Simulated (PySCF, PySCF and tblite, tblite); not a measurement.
# C₃H₂F₄: telling isomers apart by computed NMR, part 2 of 2

PySCF and tblite. Atoms count from 0. The steps go on from the part before.

### 11 Single-point energy, isomer A, conformer 1: HSE06/def2-SVPD in benzene

Job settings and geometry (Å):

```
{"job": {"xc": "HSE06", "basis": "def2-SVPD", "solvent": "benzene", "kind": "sp"}, "charge": 0, "multiplicity": 1}
F      2.560801     0.050092     0.129726
C      1.314217    -0.370891     0.024337
C      0.305464     0.484372     0.062039
C     -1.116222     0.041246    -0.054275
F     -1.717184     0.603204    -1.109205
F     -1.823074     0.381589     1.029420
F     -1.213170    -1.285917    -0.196589
H      1.244868    -1.446992    -0.089770
H      0.457862     1.549291     0.179138
```

Output:

```text
coarse grid: 8848 points
cycle   1  E = -513.8583551312  dE =  1.103e+00  |g| = 8.430e-01  |ddm| = 3.761e+00
cycle   2  E = -513.7298262065  dE =  1.285e-01  |g| = 1.244e+00  |ddm| = 1.897e+00
cycle   3  E = -513.9811222218  dE = -2.513e-01  |g| = 7.705e-02  |ddm| = 1.107e+00
cycle   4  E = -513.9818170768  dE = -6.949e-04  |g| = 4.472e-02  |ddm| = 1.213e-01
cycle   5  E = -513.9822433980  dE = -4.263e-04  |g| = 1.348e-02  |ddm| = 5.558e-02
cycle   6  E = -513.9822899294  dE = -4.653e-05  |g| = 3.072e-03  |ddm| = 1.864e-02
cycle   7  E = -513.9822919491  dE = -2.020e-06  |g| = 8.166e-04  |ddm| = 4.287e-03
final grid: 90784 points
cycle   8  E = -514.0525471867  dE = -2.436e-05  |g| = 1.511e-02  |ddm| = 9.487e-02
cycle   9  E = -514.0525007888  dE =  4.640e-05  |g| = 2.246e-02  |ddm| = 2.654e-02
cycle  10  E = -514.0525814886  dE = -8.070e-05  |g| = 1.478e-03  |ddm| = 1.678e-02
cycle  11  E = -514.0525818858  dE = -3.972e-07  |g| = 3.426e-04  |ddm| = 1.893e-03
cycle  12  E = -514.0525819064  dE = -2.065e-08  |g| = 1.039e-04  |ddm| = 4.689e-04
cycle  13  E = -514.0525819088  dE = -2.314e-09  |g| = 3.337e-05  |ddm| = 1.376e-04
cycle  14  E = -514.0525819090  dE = -1.967e-10  |g| = 6.620e-06  |ddm| = 3.198e-05
converged SCF energy = -514.0525819090
```

Wall time 9.8 s (1 thread of Intel Xeon at 2.60GHz, shared host).

This run: HOMO -8.11 eV, LUMO -1.04 eV; dipole 1.30 D.

### 12 The ensemble, isomer A: properties at X3LYP/pcSseg-1 in benzene

Job settings and geometry (Å):

```
{"job": {"study": "conf", "smiles": "F/C=C/C(F)(F)F", "search": {"seed": 9098, "n_embed": 45, "ff_keep": 10, "window": 2.5, "nmax": 6, "temps": [250, 298.15, 350], "t_ref": 298.15, "order": 0.002}, "level": {"nmr": {"xc": "X3LYP", "basis": "pcSseg-1", "solvent": "benzene"}, "sp": {"xc": "HSE06", "basis": "def2-SVPD", "solvent": "benzene"}, "alter": {"geometry": "GFN1-xTB"}, "change": "X3LYP/pcSseg-1; solvent benzene; energies HSE06/def2-SVPD; GFN1-xTB geometries"}, "kind": "conf"}, "charge": 0, "multiplicity": 1}
F      2.560801     0.050092     0.129726
C      1.314217    -0.370891     0.024337
C      0.305464     0.484372     0.062039
C     -1.116222     0.041246    -0.054275
F     -1.717184     0.603204    -1.109205
F     -1.823074     0.381589     1.029420
F     -1.213170    -1.285917    -0.196589
H      1.244868    -1.446992    -0.089770
H      0.457862     1.549291     0.179138
```

Output:

```text
conformer  sym    E(xTB)   E(DFT)   G(298.15 K)  weight  dipole/D
    1     Cs      0.000    0.000    0.000   1.0000    1.302

mean shielding (ppm) by class
class atoms           250 K   298.15 K      350 K
  0 F  0            286.053    286.053    286.053
  1 C  1             12.322     12.322     12.322
  2 C  2             69.467     69.467     69.467
  3 C  3             48.724     48.724     48.724
  4 F  4,5,6        251.989    251.989    251.989
  5 H  7             24.078     24.078     24.078
  6 H  8             25.895     25.895     25.895
```

Run time: 19 s. Hardware: 1 thread of Intel Xeon at 2.60GHz, shared host. This counts the runs that the step sums up.

Against the first level, at 298 K (shieldings, ppm; largest changes first):

| atoms | KT3/pcSseg-1 in dichloromethane | X3LYP/pcSseg-1 in benzene | change |
| --- | --- | --- | --- |
| C2 | 84.3 | 69.5 | -14.8 |
| C1 | 26.9 | 12.3 | -14.6 |
| F0 | 272.0 | 286.1 | +14.0 |
| F4, F5, F6 | 242.4 | 252.0 | +9.6 |
| C3 | 54.5 | 48.7 | -5.8 |
| H8 | 26.04 | 25.89 | -0.14 |
| H7 | 24.09 | 24.08 | -0.01 |

Weights: from PBE0/def2-SVP in dichloromethane energies 1: 100 %; from HSE06/def2-SVPD in benzene energies 1: 100 % (with a dispersion term where the level has one and the same thermal terms, so they don't follow from the SCF energies alone). Times: 14 s and 19 s.

### 13 Which isomer fits the signals?

Job settings and geometry (Å):

```
{"job": {"study": "set", "relation": "E/Z isomers", "members": [{"smiles": "[F:1]/[CH:2]=[CH:3]/[C:4]([F:5])([F:6])[F:7]"}, {"smiles": "[F:1]/[CH:2]=[CH:3]\\[C:4]([F:5])([F:6])[F:7]"}], "charge": 0, "search": {"seed": 9098, "n_embed": 45, "ff_keep": 10, "window": 2.5, "nmax": 6, "temps": [250, 298.15, 350], "t_ref": 298.15, "order": 0.002}, "level": {"nmr": {"xc": "KT3", "basis": "pcSseg-1", "solvent": "dichloromethane"}, "sp": {"xc": "PBE0", "basis": "def2-SVP", "solvent": "dichloromethane"}}, "dp4": {"C": [2.5, 10], "H": [0.12, 10]}, "second_levels": [{"nmr": {"xc": "X3LYP", "basis": "pcSseg-1", "solvent": "benzene"}, "wide": true, "sp": {"xc": "HSE06", "basis": "def2-SVPD", "solvent": "benzene"}, "alter": {"geometry": "GFN1-xTB"}, "change": "X3LYP/pcSseg-1; solvent benzene; energies HSE06/def2-SVPD; GFN1-xTB geometries"}], "kind": "set"}, "charge": 0, "multiplicity": 1}
F      2.576599     0.045042     0.130027
C      1.321873    -0.365816     0.025128
C      0.312134     0.486134     0.062569
C     -1.107883     0.038741    -0.054092
F     -1.722191     0.599721    -1.107319
F     -1.827772     0.378725     1.026426
F     -1.232389    -1.287198    -0.197772
H      1.240345    -1.438731    -0.089070
H      0.452845     1.549376     0.178923
```

Output:

```text
isomer  G rel   conformers  SMILES
A     0.000      1   F/C=C/C(F)(F)F
B     1.395      1   F/C=C\C(F)(F)F

signals of isomer A at the second level: probabilities [0.82839, 0.17161]
```

The 2 candidates (E/Z isomers), with energies and dipoles from their ensembles above, at 298 K; shieldings at KT3/pcSseg-1 in dichloromethane:

| isomer | SMILES | conformers | ΔE | ΔG | μ rms (D) |
| --- | --- | --- | --- | --- | --- |
| A | F/C=C/C(F)(F)F | 1 | 0.00 | 0.00 | 1.44 |
| B | F/C=C\C(F)(F)F | 1 | 1.32 | 1.40 | 3.39 |

Energies in kcal/mol.

The signals of isomer A, computed at a second level (X3LYP/pcSseg-1 in benzene on GFN1-xTB geometries), stand in for a spectrum. The test takes 3 C values, 2 H values (hydrogens on carbon alone). Each candidate's shieldings are matched to them by assigned atoms (like hydrogens of one group may swap) by a straight-line fit, or by a shift alone where signals are few or close (slope 1; a small slope inflates the errors), and the errors are weighed by Student-t tails (C: width 2.5 ppm, H: width 0.12 ppm).

| candidate | C slope | C mean error | C largest | H slope | H mean error | H largest | P(C) | P(H) | P(all) |
| --- | --- | --- | --- | --- | --- | --- | --- | --- | --- |
| A | 1.00 | 4.0 | 6.0 | 1.00 | 0.07 | 0.07 | 84.7 | 46.6 | 82.8 |
| B | 1.00 | 4.8 | 7.3 | 1.00 | 0.06 | 0.06 | 15.3 | 53.4 | 17.2 |

Errors in ppm, probabilities in per cent.

### 14 Results

This closing draws on all 2 parts.

| quantity | value |
| --- | --- |
| conformers, isomer A | 1; the first in weight is no. 1 (Cs), 100 % at 298 K |
| root-mean-square dipole, isomer A | 1.44 D |
| averaged ¹³C shifts, isomer A (KT3/pcSseg-1 in dichloromethane) | 158.5, 130.9, 101.1 ppm |
| averaged ¹H shifts, isomer A (KT3/pcSseg-1 in dichloromethane) | 7.65, 5.70 ppm |
| conformers, isomer B | 1; the first in weight is no. 1 (Cs), 100 % at 298 K |
| root-mean-square dipole, isomer B | 3.39 D |
| averaged ¹³C shifts, isomer B (KT3/pcSseg-1 in dichloromethane) | 154.6, 130.1, 99.4 ppm |
| averaged ¹H shifts, isomer B (KT3/pcSseg-1 in dichloromethane) | 7.11, 5.18 ppm |
| lowest in free energy | isomer A |
| signals of A (X3LYP/pcSseg-1 in benzene on GFN1-xTB geometries) | best fit A, 83 % |

The search found one conformer for isomer A in the window, so the averages are its own values. The search found one conformer for isomer B in the window, so the averages are its own values. Between KT3/pcSseg-1 in dichloromethane and X3LYP/pcSseg-1 in benzene, C2 of isomer A changes most, by 14.8 ppm of raw shielding (the geometries differ too). The test names the right isomer, A, with 83 %. The stand-in spectrum is computed, so it shares conformers and some errors with the candidates; a measured one would test harder.
